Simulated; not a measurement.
# MoW2: what a guessed cell relaxes into

The task: take a trial cell of MoW2 to zero force and stress.

Method: DFT PBE, scalar-relativistic, plane waves, PAW.

## Step 1: The structure to begin with

It takes space group P-3m1 (No. 164, trigonal). Conventional cell: a = 4.630 Å, b = 4.630 Å, c = 2.835 Å, α = 90.00°, β = 90.00°, γ = 120.00°. Mo (site symmetry -3m) has 6 W at 2.84 Å and 2 Mo at 2.84 Å as nearest neighbours. W (site symmetry 3m) has 3 Mo at 2.84 Å and 5 W at 2.84 Å as nearest neighbours.

Coordinates:

```
CELL_PARAMETERS angstrom
4.63029 0.00000 0.00000
-2.31515 4.00995 0.00000
0.00000 0.00000 2.83546
ATOMIC_POSITIONS crystal
Mo 0.00000 0.00000 0.00000
W 0.33333 0.66667 0.33333
W 0.66667 0.33333 0.66667
```

The start is an ordering of an alloy on its end members' structure types: elements ordered on the sites of the In type, Mo/W on In (P-3m1, No. 164).

## Step 2: A first look at the guess

input.yaml reads:

```yaml
crystal:
  lattice:
    - [4.63029246, 0.0, 0.0]
    - [-2.31514623, 4.0099509, 0.0]
    - [0.0, 0.0, 2.83546347]
  atoms:
    - { symbol: Mo, position: [0.0, 0.0, 0.0] }
    - { symbol: W, position: [0.33333333, 0.66666667, 0.33333333] }
    - { symbol: W, position: [0.66666667, 0.33333333, 0.66666667] }
basis:
  ecutwfc: 420
kpoints:
  mp_grid: { grid: [6, 6, 6] }
hamiltonian:
  xc: pbe
scf:
  occupations: { method: gaussian, width: 0.1 }
  lower_state_search: "off"
output:
  forces: true
  stress: true
  eigenvalues: true
```

Run with:

```
$ dft run input.yaml --threads 1 --pin off --max-ram 2560MiB --backend cpu --events-out ev --progress --plain --runs-dir out
```

The log of the run, shortened:

```text
[...]
SCF converged after 6 iterations
Free energy (F): -25725.364486 eV
[...]
E sigma→0 (E₀):  -25725.358362 eV
Entropy (-TS):   -0.012248 eV (-4.083 meV/atom)
Fermi energy:    19.515369 eV
[...]
--- Forces (eV/Å), atoms counted from 1 ---
  atom   1  Mo     0.00000000     0.00000000     0.00000000
  atom   2  W     -0.00000000    -0.00000000    -0.02943501
  atom   3  W      0.00000000     0.00000000     0.02943501
[...]
--- Stress (GPa, compression-positive) ---
      -21.139807       0.000000       0.000000
        0.000000     -21.139807      -0.000000
       -0.000000      -0.000000     -22.632310
  P = ⅓ Tr σ = -21.6373 GPa (-216.373 kbar)
--- Band table (eV; the first three rows and the last of 34) ---
  k-point 0: bands = ["-54.6532", "-54.5891", "-41.6792", "-19.0453", "-19.0453", "-18.6538", "-18.6538", "-18.5209", "-18.4441", "-15.7049", "-15.7049", "-15.3650", "11.1691", "15.7318", "16.0533", "17.1431", "17.1431", "17.3173", "17.3173", "18.4332", "18.4332", "18.4390", "21.1599", [...]
[...]
```

Run time: 2.7 s. Hardware: 1 thread of Intel Xeon at 2.70GHz, shared host; peak memory 0.37 GiB.

Read-out: pressure -21.6 GPa, largest force 0.03 eV/Å, gap on this mesh none (metal). A guess like this is first relaxed loosely on the coarse mesh.

## Step 3: Coarse relaxation

Edit input.yaml of step 2 so:

```diff
@@ -22 +22,6 @@
   eigenvalues: true
+relax:
+  adjacent_minimum: "off"
+  f_tol: 0.04
+  max_steps: 70
+  cell: { stress_tol: 0.4 }
```

Run with:

```
$ dft run input.yaml --threads 1 --pin off --max-ram 2560MiB --backend cpu --events-out ev --progress --plain --runs-dir out
```

The log of the run:

```text
Warning: RAYON_NUM_THREADS=1 ignored (pool sized by the plan → 1); use --threads N
Engine: dft, x86_64-unknown-linux-gnu
Pseudopotentials: kind: paw
Pseudopotential: Mo, paw, valence charge 14, recommended cutoff 420 eV (normal), Mo.paw
Pseudopotential: W, paw, valence charge 14, recommended cutoff 420 eV (normal), W.paw
Functional definition: PBE
  parameter kappa = 0.804
  parameter beta = 0.06672455060314922
  exchange = pbe_x(kappa = kappa, mu = beta*pi^2/3)
  correlation = pbe_c(beta = beta)
Crystal: 3 atoms, lattice volume = 52.647 Å³
Basis set: ecut = 420 eV, 987 PW (Γ), exchange–correlation on 64×64×40 points (8 copies of the dense FFT grid, shifted against one another)
Bands: 26, of which v1, the nominal top of the filled ones, is band 21 counted from 1 (20 counted from 0)
Symmetry: 12 space group operations
Space group: P-3m1 (ITA 164), of the structure as read, at distance tolerance 3.7e-5 Å
k-points: 34 of 216
Non-local potential: Mo, projectors of the file, l = 0: 3, l = 1: 2, l = 2: 2, l = 3: 1
Non-local potential: W, projectors of the file, l = 0: 3, l = 1: 2, l = 2: 2, l = 3: 1
PAW form: soft (Blöchl's): semilocal exchange-correlation on the pseudo side does not see the compensation charge
PAW one-centre angular grid: Mo, 590 points (default); XC on 64 Gauss nodes
PAW one-centre angular grid: W, 590 points (default); XC on 64 Gauss nodes
Initial density: superposition of atomic densities (neutral atoms: chi_scale 0, normalization atom), corrected by the library's trained network
Initial wavefunctions: pseudopotential atomic-orbital guess
Functional: x = pbe(κ = 0.804, μ = 0.2195149727645171), c = pbe(β = 0.06672455060314922)
SCF iter   1: F=—  HF=-25725.365374 eV  |F-HF|=—  |Δ(HF+E_count)|=         —  Δρ=3.78e-3  dr2=1.31e-2  ethr=1.77e-3  ⟨swp⟩=4.9  Hψ=3568  notcnv=0
preconditioner: auto → none  [metal: Δε(μ)=0.100 eV  Ē_g=4.513 eV  σ=0.100 eV  W_gap=0.48  n_scr=8 (ndim 8)  ℏωp=21.7 eV  f_vac=0.000  D(μ)=2.45/eV (n_scr^D=26)  sad-step TF]
SCF iter   2: F=—  HF=-25725.365282 eV  |F-HF|=—  |Δ(HF+E_count)|=   9.19e-5  Δρ=2.69e-3  dr2=8.06e-3  ethr=3.13e-5  ⟨swp⟩=1.2  Hψ=1192  notcnv=0
SCF iter   3: F=—  HF=-25725.364494 eV  |F-HF|=—  |Δ(HF+E_count)|=   7.88e-4  Δρ=4.75e-4  dr2=8.21e-5  ethr=1.92e-5  ⟨swp⟩=1.9  Hψ=1021  notcnv=0
SCF iter   4: F=—  HF=-25725.364485 eV  |F-HF|=—  |Δ(HF+E_count)|=   8.88e-6  Δρ=1.20e-4  dr2=4.68e-6  ethr=1.96e-7  ⟨swp⟩=2.0  Hψ=1490  notcnv=0
SCF iter   5: F=—  HF=-25725.364486 eV  |F-HF|=—  |Δ(HF+E_count)|=   1.20e-6  Δρ=2.27e-5  dr2=2.63e-7  ethr=1.11e-8  ⟨swp⟩=2.4  Hψ=1301  notcnv=0
SCF iter   6: F=-25725.364486 eV  HF=-25725.364486 eV  |F-HF|=1.24e-9  |Δ(HF+E_count)|=   5.76e-8  Δρ=3.33e-6  dr2=4.48e-9  ethr=2.38e-10  ⟨swp⟩=5.6  Hψ=3078  notcnv=0
SCF 1 converged in 6 iterations: F = -25725.364486 eV  dr2 = 4.48e-9
relax step   1: F+E_penalty+E_count = -25725.36448635 eV  Δ(F+E_penalty+E_count) = +0.000e0 eV  max|allowed force component| = 2.944e-2 eV/Å  Δτ_max = 0.0000 Å  P = -21.637 GPa  Ω = 52.647 Å³  (6 SCF iters, dr2 threshold 1.00e-7 eV, accepted)
Crystal: 3 atoms, lattice volume = 45.645 Å³
Basis set: ecut = 420 eV, 903 PW (Γ), exchange–correlation on 64×64×40 points (8 copies of the dense FFT grid, shifted against one another)
Initial density: handed on by an earlier stage of this run
Initial wavefunctions: those handed on with the density
iter 1 solved again at ethr=2.42e-4 eV; its pass at ethr=3.10e-3 eV (dr2=1.02e-1 eV) is discarded
SCF iter   1: F=—  HF=-25725.595830 eV  |F-HF|=—  |Δ(HF+E_count)|=         —  Δρ=1.02e-2  dr2=1.02e-1  ethr=2.42e-4  ⟨swp⟩=1.0  Hψ=5468  notcnv=0
preconditioner: auto → none  [metal: Δε(μ)=0.041 eV  Ē_g=5.286 eV  σ=0.100 eV  W_gap=0.22  n_scr=8 (ndim 8)  ℏωp=23.3 eV  f_vac=0.000  D(μ)=2.37/eV (n_scr^D=26)]
SCF iter   2: F=—  HF=-25725.586144 eV  |F-HF|=—  |Δ(HF+E_count)|=   9.69e-3  Δρ=3.86e-3  dr2=8.36e-3  ethr=2.42e-4  ⟨swp⟩=1.4  Hψ=898  notcnv=0
SCF iter   3: F=—  HF=-25725.585923 eV  |F-HF|=—  |Δ(HF+E_count)|=   2.21e-4  Δρ=8.21e-4  dr2=1.85e-4  ethr=1.99e-5  ⟨swp⟩=1.6  Hψ=947  notcnv=0
SCF iter   4: F=—  HF=-25725.585975 eV  |F-HF|=—  |Δ(HF+E_count)|=   5.22e-5  Δρ=7.55e-5  dr2=4.44e-6  ethr=4.40e-7  ⟨swp⟩=2.0  Hψ=1151  notcnv=0
iter 5 did not close the SCF: its close was put off for the readings that it lacked (scf_convergence_deferred on its scf_iter line)
SCF iter   5: F=-25725.585975 eV  HF=-25725.585975 eV  |F-HF|=2.45e-8  |Δ(HF+E_count)|=   7.49e-8  Δρ=1.28e-5  dr2=4.23e-8  ethr=1.06e-8  ⟨swp⟩=2.3  Hψ=1208  notcnv=0
SCF iter   6: F=-25725.585975 eV  HF=-25725.585975 eV  |F-HF|=2.45e-9  |Δ(HF+E_count)|=  4.40e-10  Δρ=2.66e-6  dr2=3.40e-9  ethr=1.01e-10  ⟨swp⟩=2.3  Hψ=3325  notcnv=0
SCF 2 converged in 6 iterations: F = -25725.585975 eV  dr2 = 3.40e-9
relax step   2: F+E_penalty+E_count = -25725.58597520 eV  Δ(F+E_penalty+E_count) = -2.215e-1 eV  max|allowed force component| = 7.560e-2 eV/Å  Δτ_max = 0.0031 Å  P = +16.316 GPa  Ω = 45.645 Å³  energy of the carried Pulay correction = +2.425e-3 eV  (6 SCF iters, dr2 threshold 3.00e-7 eV, accepted)
Crystal: 3 atoms, lattice volume = 48.406 Å³
Basis set: ecut = 420 eV, 939 PW (Γ), exchange–correlation on 64×64×40 points (8 copies of the dense FFT grid, shifted against one another)
iter 1 solved again at ethr=5.91e-5 eV; its pass at ethr=3.10e-3 eV (dr2=2.48e-2 eV) is discarded
SCF iter   1: F=—  HF=-25725.703092 eV  |F-HF|=—  |Δ(HF+E_count)|=         —  Δρ=4.71e-3  dr2=2.48e-2  ethr=5.91e-5  ⟨swp⟩=1.0  Hψ=5158  notcnv=0
preconditioner: auto → none  [metal: Δε(μ)=0.061 eV  Ē_g=4.949 eV  σ=0.100 eV  W_gap=0.33  n_scr=8 (ndim 8)  ℏωp=22.6 eV  f_vac=0.000  D(μ)=2.33/eV (n_scr^D=26)]
SCF iter   2: F=—  HF=-25725.700728 eV  |F-HF|=—  |Δ(HF+E_count)|=   2.36e-3  Δρ=1.73e-3  dr2=2.15e-3  ethr=5.90e-5  ⟨swp⟩=1.3  Hψ=895  notcnv=0
SCF iter   3: F=—  HF=-25725.700639 eV  |F-HF|=—  |Δ(HF+E_count)|=   8.91e-5  Δρ=3.57e-4  dr2=4.00e-5  ethr=5.13e-6  ⟨swp⟩=1.7  Hψ=950  notcnv=0
SCF iter   4: F=—  HF=-25725.700644 eV  |F-HF|=—  |Δ(HF+E_count)|=   5.37e-6  Δρ=3.18e-5  dr2=6.33e-7  ethr=9.52e-8  ⟨swp⟩=2.1  Hψ=1185  notcnv=0
iter 5 did not close the SCF: its close was put off for the readings that it lacked (scf_convergence_deferred on its scf_iter line)
SCF iter   5: F=-25725.700644 eV  HF=-25725.700644 eV  |F-HF|=1.36e-8  |Δ(HF+E_count)|=   6.12e-9  Δρ=7.65e-6  dr2=2.24e-8  ethr=1.51e-9  ⟨swp⟩=2.1  Hψ=1340  notcnv=0
SCF iter   6: F=-25725.700644 eV  HF=-25725.700644 eV  |F-HF|=4.15e-10  |Δ(HF+E_count)|=  4.80e-10  Δρ=9.88e-7  dr2=5.93e-10  ethr=5.32e-11  ⟨swp⟩=2.0  Hψ=2615  notcnv=0
SCF 3 converged in 6 iterations: F = -25725.700644 eV  dr2 = 5.93e-10
relax step   3: F+E_penalty+E_count = -25725.70064402 eV  Δ(F+E_penalty+E_count) = -1.147e-1 eV  max|allowed force component| = 1.372e-2 eV/Å  Δτ_max = 0.0041 Å  P = -2.076 GPa  Ω = 48.406 Å³  energy of the carried Pulay correction = +1.428e-3 eV  (6 SCF iters, dr2 threshold 3.00e-7 eV, accepted)
Crystal: 3 atoms, lattice volume = 48.080 Å³
iter 1 solved again at ethr=8.15e-7 eV; its pass at ethr=3.10e-3 eV (dr2=3.42e-4 eV) is discarded
SCF iter   1: F=—  HF=-25725.703440 eV  |F-HF|=—  |Δ(HF+E_count)|=         —  Δρ=5.99e-4  dr2=3.17e-4  ethr=8.15e-7  ⟨swp⟩=2.2  Hψ=4567  notcnv=0
preconditioner: auto → none  [metal: Δε(μ)=0.047 eV  Ē_g=4.987 eV  σ=0.100 eV  W_gap=0.25  n_scr=8 (ndim 8)  ℏωp=22.7 eV  f_vac=0.000  D(μ)=2.35/eV (n_scr^D=26)]
SCF iter   2: F=—  HF=-25725.703408 eV  |F-HF|=—  |Δ(HF+E_count)|=   3.18e-5  Δρ=2.27e-4  dr2=2.51e-5  ethr=7.54e-7  ⟨swp⟩=1.4  Hψ=900  notcnv=0
SCF iter   3: F=—  HF=-25725.703398 eV  |F-HF|=—  |Δ(HF+E_count)|=   1.02e-5  Δρ=5.36e-5  dr2=1.40e-6  ethr=5.97e-8  ⟨swp⟩=1.4  Hψ=900  notcnv=0
iter 4 did not close the SCF: its close was put off for the readings that it lacked (scf_convergence_deferred on its scf_iter line)
SCF iter   4: F=-25725.703398 eV  HF=-25725.703398 eV  |F-HF|=1.61e-8  |Δ(HF+E_count)|=   1.69e-8  Δρ=5.39e-6  dr2=2.03e-8  ethr=3.33e-9  ⟨swp⟩=2.0  Hψ=1138  notcnv=0
iter 5 did not close the SCF: its close was put off for the readings that it lacked (scf_convergence_deferred on its scf_iter line)
SCF iter   5: F=-25725.703398 eV  HF=-25725.703398 eV  |F-HF|=1.60e-10  |Δ(HF+E_count)|=   2.06e-9  Δρ=9.82e-7  dr2=3.51e-10  ethr=4.84e-11  ⟨swp⟩=2.4  Hψ=1289  notcnv=0
SCF iter   6: F=-25725.703398 eV  HF=-25725.703398 eV  |F-HF|=3.64e-12  |Δ(HF+E_count)|=  5.09e-11  Δρ=1.62e-7  dr2=8.88e-12  ethr=1.00e-12  ⟨swp⟩=1.0  Hψ=2429  notcnv=0
SCF 4 converged in 6 iterations: F = -25725.703398 eV  dr2 = 8.88e-12
relax step   4: F+E_penalty+E_count = -25725.70339793 eV  Δ(F+E_penalty+E_count) = -2.754e-3 eV  max|allowed force component| = 3.730e-3 eV/Å  Δτ_max = 0.0009 Å  P = -0.169 GPa  Ω = 48.080 Å³  energy of the carried Pulay correction = +1.543e-3 eV  (6 SCF iters, dr2 threshold 3.00e-7 eV, accepted)
Crystal: 3 atoms, lattice volume = 48.041 Å³
iter 1 solved again at ethr=2.00e-8 eV; its pass at ethr=3.10e-3 eV (dr2=8.42e-6 eV) is discarded
SCF iter   1: F=—  HF=-25725.703567 eV  |F-HF|=—  |Δ(HF+E_count)|=         —  Δρ=2.15e-4  dr2=1.50e-5  ethr=2.00e-8  ⟨swp⟩=3.1  Hψ=4859  notcnv=0
preconditioner: auto → none  [metal: Δε(μ)=0.038 eV  Ē_g=4.991 eV  σ=0.100 eV  W_gap=0.21  n_scr=8 (ndim 8)  ℏωp=22.7 eV  f_vac=0.000  D(μ)=2.33/eV (n_scr^D=26)]
SCF iter   2: F=—  HF=-25725.703554 eV  |F-HF|=—  |Δ(HF+E_count)|=   1.26e-5  Δρ=8.73e-5  dr2=1.55e-6  ethr=2.00e-8  ⟨swp⟩=2.3  Hψ=1279  notcnv=0
iter 3 did not close the SCF: its close was put off for the readings that it lacked (scf_convergence_deferred on its scf_iter line)
SCF iter   3: F=-25725.703554 eV  HF=-25725.703554 eV  |F-HF|=1.04e-8  |Δ(HF+E_count)|=   1.16e-7  Δρ=1.81e-5  dr2=4.61e-8  ethr=3.69e-9  ⟨swp⟩=2.0  Hψ=1067  notcnv=0
iter 4 did not close the SCF: its close was put off for the readings that it lacked (scf_convergence_deferred on its scf_iter line)
SCF iter   4: F=-25725.703554 eV  HF=-25725.703554 eV  |F-HF|=2.29e-10  |Δ(HF+E_count)|=   1.04e-8  Δρ=1.19e-6  dr2=4.58e-10  ethr=1.10e-10  ⟨swp⟩=1.7  Hψ=1059  notcnv=0
iter 5 did not close the SCF: its close was put off for the readings that it lacked (scf_convergence_deferred on its scf_iter line)
SCF iter   5: F=-25725.703554 eV  HF=-25725.703554 eV  |F-HF|=0.00e0  |Δ(HF+E_count)|=  1.27e-10  Δρ=2.76e-7  dr2=1.74e-11  ethr=1.09e-12  ⟨swp⟩=2.0  Hψ=1533  notcnv=0
SCF iter   6: F=-25725.703554 eV  HF=-25725.703554 eV  |F-HF|=7.28e-12  |Δ(HF+E_count)|=    0.00e0  Δρ=6.47e-8  dr2=4.76e-13  ethr=1.00e-12  ⟨swp⟩=1.0  Hψ=1904  notcnv=0
SCF 5 converged in 6 iterations: F = -25725.703554 eV  dr2 = 4.76e-13
relax step   5: F+E_penalty+E_count = -25725.70355382 eV  Δ(F+E_penalty+E_count) = -1.559e-4 eV  max|allowed force component| = 1.109e-3 eV/Å  Δτ_max = 0.0004 Å  P = +0.062 GPa  Ω = 48.041 Å³  energy of the carried Pulay correction = +1.557e-3 eV  (6 SCF iters, dr2 threshold 3.00e-7 eV, accepted)
Initial wavefunctions: pseudopotential atomic-orbital guess (no wavefunctions were taken with the density)
iter 1 solved again at ethr=9.73e-9 eV; its pass at ethr=3.10e-3 eV (dr2=4.09e-6 eV) is discarded
SCF iter   1: F=—  HF=-25725.701930 eV  |F-HF|=—  |Δ(HF+E_count)|=         —  Δρ=2.38e-4  dr2=3.77e-6  ethr=9.73e-9  ⟨swp⟩=3.9  Hψ=6174  notcnv=0
SCF iter   2: F=—  HF=-25725.701922 eV  |F-HF|=—  |Δ(HF+E_count)|=   8.09e-6  Δρ=1.15e-4  dr2=8.13e-7  ethr=8.99e-9  ⟨swp⟩=1.1  Hψ=932  notcnv=0
SCF iter   3: F=—  HF=-25725.701923 eV  |F-HF|=—  |Δ(HF+E_count)|=   4.54e-7  Δρ=8.01e-6  dr2=1.07e-8  ethr=1.94e-9  ⟨swp⟩=2.8  Hψ=1647  notcnv=0
iter 4 did not close the SCF: its close was put off for the readings that it lacked (scf_convergence_deferred on its scf_iter line)
SCF iter   4: F=-25725.701923 eV  HF=-25725.701923 eV  |F-HF|=5.82e-11  |Δ(HF+E_count)|=   3.19e-9  Δρ=2.01e-6  dr2=5.32e-10  ethr=2.55e-11  ⟨swp⟩=2.0  Hψ=1454  notcnv=0
iter 5 did not close the SCF: its close was put off for the readings that it lacked (scf_convergence_deferred on its scf_iter line)
SCF iter   5: F=-25725.701923 eV  HF=-25725.701923 eV  |F-HF|=3.64e-12  |Δ(HF+E_count)|=  1.53e-10  Δρ=3.43e-7  dr2=1.55e-11  ethr=1.27e-12  ⟨swp⟩=2.7  Hψ=1564  notcnv=0
SCF iter   6: F=-25725.701923 eV  HF=-25725.701923 eV  |F-HF|=1.46e-11  |Δ(HF+E_count)|=  7.28e-12  Δρ=3.89e-8  dr2=2.66e-13  ethr=1.00e-12  ⟨swp⟩=2.0  Hψ=2056  notcnv=0
SCF 6 converged in 6 iterations: F = -25725.701923 eV  dr2 = 2.66e-13
relax step   6: F+E_penalty+E_count = -25725.70192250 eV  Δ(F+E_penalty+E_count) = +1.631e-3 eV  max|allowed force component| = 1.124e-3 eV/Å  Δτ_max = 0.0000 Å  P = +0.064 GPa  Ω = 48.041 Å³  stress off target by 1.57e-1 GPa  SCF on the basis re-selected at this cell (its energy is not comparable with the rows above)  (6 SCF iters)
basis re-selected at this cell: Δ(F+E_penalty+E_count) = +1.631e-3 eV, ΔP = +0.002 GPa vs the last step (what re-selecting the basis moved, of the pressure what is left beyond the Pulay correction that the steps carried, after the strain that the cell walked since its last selection, with what the two solves' SCF thresholds leave and, on support functions, any second-order correction that the steps lacked; it is no measure of the basis error at this ecutwfc). This SCF's stress stands 1.57e-1 GPa from its target on what of the cell is left free (relax.cell.stress_tol is 4.00e-1 GPa) and its largest allowed force component is 1.12e-3 eV/Å (relax.f_tol is 4.00e-2 eV/Å): within both
SCF converged after 6 iterations
Free energy (F): -25725.701923 eV
Harris-Foulkes:  -25725.701923 eV  (|F-HF|=1.46e-11)
Internal energy: -25725.690253 eV  (E = F + TS)
E sigma→0 (E₀):  -25725.696088 eV
Entropy (-TS):   -0.011670 eV (-3.890 meV/atom)
Fermi energy:    21.711099 eV
--- Per-component energies (eV) ---
  E_band       = -232.724457
  E_kinetic    = 1339.321740
  E_local      = -2011.929607  (includes V_loc(G=0)·N_el)
  E_nonlocal   = 143.033718
  E_hartree    = 698.240546
  E_xc         = -717.107968
  E_vxc        = -706.256411  (∫ρ·V_xc dr)
  E_paw        = -20325.866681  (= ΣΔE_a)
  E_vpaw       = -393.374910  (= ΣTr[D̂ρ^β])
  E_aug_tail   = -0.000083  (compensation charges beyond the density's cutoff)
  E_ewald      = -4851.381918
  E_smearing   = -0.011670  (= −TS)
  E_closure    = 0.000000  (closes the sum)
  Σ components = -25725.701923   (vs F -25725.701923, Δ=0.00e0)
--- Forces (eV/Å), atoms counted from 1 ---
  atom   1  Mo     0.00000000     0.00000000     0.00000000
  atom   2  W     -0.00000000    -0.00000000     0.00112400
  atom   3  W     -0.00000000     0.00000000    -0.00112400
  max |Σ_I F_I| component: 2.60e-18 eV/Å
--- Stress (GPa, compression-positive) ---
        0.157012       0.000000       0.000000
        0.000000       0.157012      -0.000000
        0.000000      -0.000000      -0.123123
  P = ⅓ Tr σ = 0.0636 GPa (0.636 kbar)
--- Band table (eV; the first three rows and the last of 34) ---
  k-point 0: bands = ["-52.3146", "-52.2204", "-39.4041", "-16.8344", "-16.8344", "-16.3298", "-16.3298", "-16.1053", "-15.9999", "-13.4509", "-13.4509", "-12.9882", "12.9016", "17.4521", "17.8371", "19.1167", "19.1167", "19.3080", "19.3080", "20.4003", "20.5274", "20.5274", "23.5776", "23.5776", "24.1996", "24.1996"]
  k-point 1: bands = ["-52.2967", "-52.2083", "-39.3772", "-16.7935", "-16.7935", "-16.3324", "-16.3130", "-16.3130", "-16.2344", "-13.4338", "-13.4338", "-13.2277", "13.7409", "18.0996", "18.0996", "18.2793", "19.1835", "19.1835", "19.2881", "20.1386", "20.1386", "21.3941", "23.4283", "23.4283", "24.3989", "24.3989"]
  k-point 2: bands = ["-52.2601", "-52.1848", "-39.3229", "-16.7658", "-16.7079", "-16.7079", "-16.6848", "-16.2821", "-16.2821", "-13.6874", "-13.3996", "-13.3996", "15.7622", "16.7293", "16.7293", "18.6557", "18.6557", "19.1525", "19.1525", "19.3010", "23.0522", "23.5478", "23.5478", "24.3299", "24.6957", "24.6957"]
  k-point 33: bands = ["-52.2073", "-52.2073", "-39.2961", "-17.0328", "-17.0328", "-16.7244", "-16.3852", "-16.3852", "-16.2121", "-13.8732", "-13.3737", "-13.3737", "16.6861", "16.6861", "16.9738", "19.5333", "19.5333", "19.5659", "19.6934", "19.6934", "19.8801", "21.9950", "21.9950", "22.2580", "26.5692", "27.3162"]
--- Relaxed structure (5 steps of the walk, 5 accepted, 1 SCFs on fresh bases) ---
  F+E_penalty+E_count = -25725.70192250 eV   max|allowed force component| = 1.124e-3 eV/Å   (the final SCF, on the basis selected at the relaxed cell)
  cell:  # Å, volume = 48.0406 Å³
    - [4.503234549443157, -3.1724671504750935e-34, 4.2035189743794986e-33]
    - [-2.2516172747215784, 3.8999155190175445, -2.6512469161863615e-33]
    - [3.885462868551352e-33, -7.770925737102705e-34, 2.735451963004922]
  atoms:
    - { symbol: Mo, position: [7.564537886876439e-35, 1.6676654952523947e-37, -6.372868633039263e-21] }
    - { symbol: W, position: [0.3333333333333332, 0.6666666666666664, 0.33095938648464673] }
    - { symbol: W, position: [0.6666666666666665, 0.3333333333333332, 0.669040613515353] }
```

It took 25 s on 1 thread of Intel Xeon at 2.70GHz, shared host; peak memory 0.39 GiB.

Step by step:

```csv
step,energy from step 1 (eV/cell),largest force component (eV/Å),pressure (GPa),volume (Å³)
1,0.0000,0.0294,-21.64,52.65
2,-0.2215,0.0756,16.32,45.64
3,-0.3362,0.0137,-2.08,48.41
4,-0.3389,0.0037,-0.17,48.08
5,-0.3391,0.0011,0.06,48.04
6,-0.3374,0.0011,0.06,48.04
```

Step 1 is the start. Step 6 repeats the geometry before it on a plane-wave basis chosen anew for that cell, so its energy need not be comparable with the rows above.

|  | before | after | change |
| --- | --- | --- | --- |
| a (Å) | 4.630 | 4.503 | -2.7 % |
| b (Å) | 4.630 | 4.503 | -2.7 % |
| c (Å) | 2.835 | 2.735 | -3.5 % |
| volume (Å³/atom) | 17.55 | 16.01 | -8.7 % |
| shortest distance (Å) | 2.835 | 2.735 | -3.5 % |
| space group (0.01 Å) | P-3m1 | P-3m1 | same |

Forces and stress were held to the start's 12 operations: a distortion of lower symmetry was not tested.

(Continued in part 2 of 3.)
